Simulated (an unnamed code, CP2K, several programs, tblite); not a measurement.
Energy against volume for MgSiSb2 as one 4-atom ordering (R3m) on the zincblende lattice, at fixed shape and fractional coordinates, computed by several methods (PBE and r2SCAN, where shown, with plane waves in the unnamed code); the cell shown is that of r2SCAN. With free coordinates or axes held, a curve is too stiff, and on another method's shape its minimum isn't the method's own volume. The symmetry is R3m (No. 160, trigonal); a = 4.403 Å, c = 22.018 Å in the conventional setting, 30.81 Å³ an atom. Mg is surrounded by 4 Sb at 2.70–2.90 Å; Si is surrounded by 4 Sb at 2.50–2.74 Å; Sb is surrounded by 1 Si at 2.50 Å and 3 Mg at 2.70 Å; Sb is surrounded by 3 Si at 2.74 Å and 1 Mg at 2.90 Å. All values are calculated for a non-magnetic cell, which may be hypothetical. Energies count from each curve's lowest point; fits are third-order Birch-Murnaghan.

```yaml
crystal:
  lattice:
    - [2.20170, 1.27115, 7.33925]
    - [-2.20170, 1.27115, 7.33925]
    - [0.00000, -2.54230, 7.33925]
  atoms:
    - { symbol: Mg, position: [0.00487, 0.00487, 0.00487] }
    - { symbol: Si, position: [0.49282, 0.49282, 0.49282] }
    - { symbol: Sb, position: [0.37931, 0.37931, 0.37931] }
    - { symbol: Sb, position: [0.87300, 0.87300, 0.87300] }
```

PBE/DZVP (CP2K), on the shape of the cell shown:
```tsv
V (Å³/atom)	E (meV/atom)
27.113	138.66
28.962	42.40
30.810	0.00
32.659	12.16
34.508	24.56
```
The points scatter about the fit by more than 0.3 meV an atom, so no fit is quoted.

PBE/SZV (CP2K), on the shape of the cell shown:
```tsv
V (Å³/atom)	E (meV/atom)
27.113	170.28
28.962	57.62
30.810	1.03
32.659	0.00
34.508	0.33
```
The points scatter about the fit by more than 0.3 meV an atom, so no fit is quoted.

light PBE (260 eV and a coarse mesh), on the shape of the cell shown:
```csv
V (Å³/atom),E (meV/atom)
28.346,61.98
29.578,24.19
30.810,12.29
32.043,0.00
33.275,13.91
34.508,27.71
```
The points scatter about the fit by more than 0.3 meV an atom, since at so low a cutoff the number of plane waves jumps with the volume, so no fit is quoted.

Question: GFN1-xTB (tblite), on the shape of the cell shown, as a cluster of 108 atoms at the zone centre, gives

| V (Å³/atom) | E (meV/atom) |
| --- | --- |
| 27.113 | 2.94 |
| 28.962 | 0.00 |
| 30.810 | 36.68 |
| 32.659 | 100.47 |
| 34.508 | 182.41 |

What equilibrium volume and bulk modulus follow?

Answer: V₀ = 28.12 Å³ an atom and B₀ = 61 GPa.

PBE, on the shape of its own relaxed cell:
```csv
V (Å³/atom),E (meV/atom)
29.614,16.39
30.559,3.93
31.504,0.00
32.449,3.32
33.394,12.72
```
V₀ = 31.52 Å³ an atom and B₀ = 41 GPa.

Wall-clock times, where recorded: PBE single point in the unnamed code (11 runs, 4 atoms), 1.1 to 5.9 s each on 2 threads. They ran on Arm Neoverse V2. The times give a sense of scale. The hosts were shared, and the unnamed code was a development build.
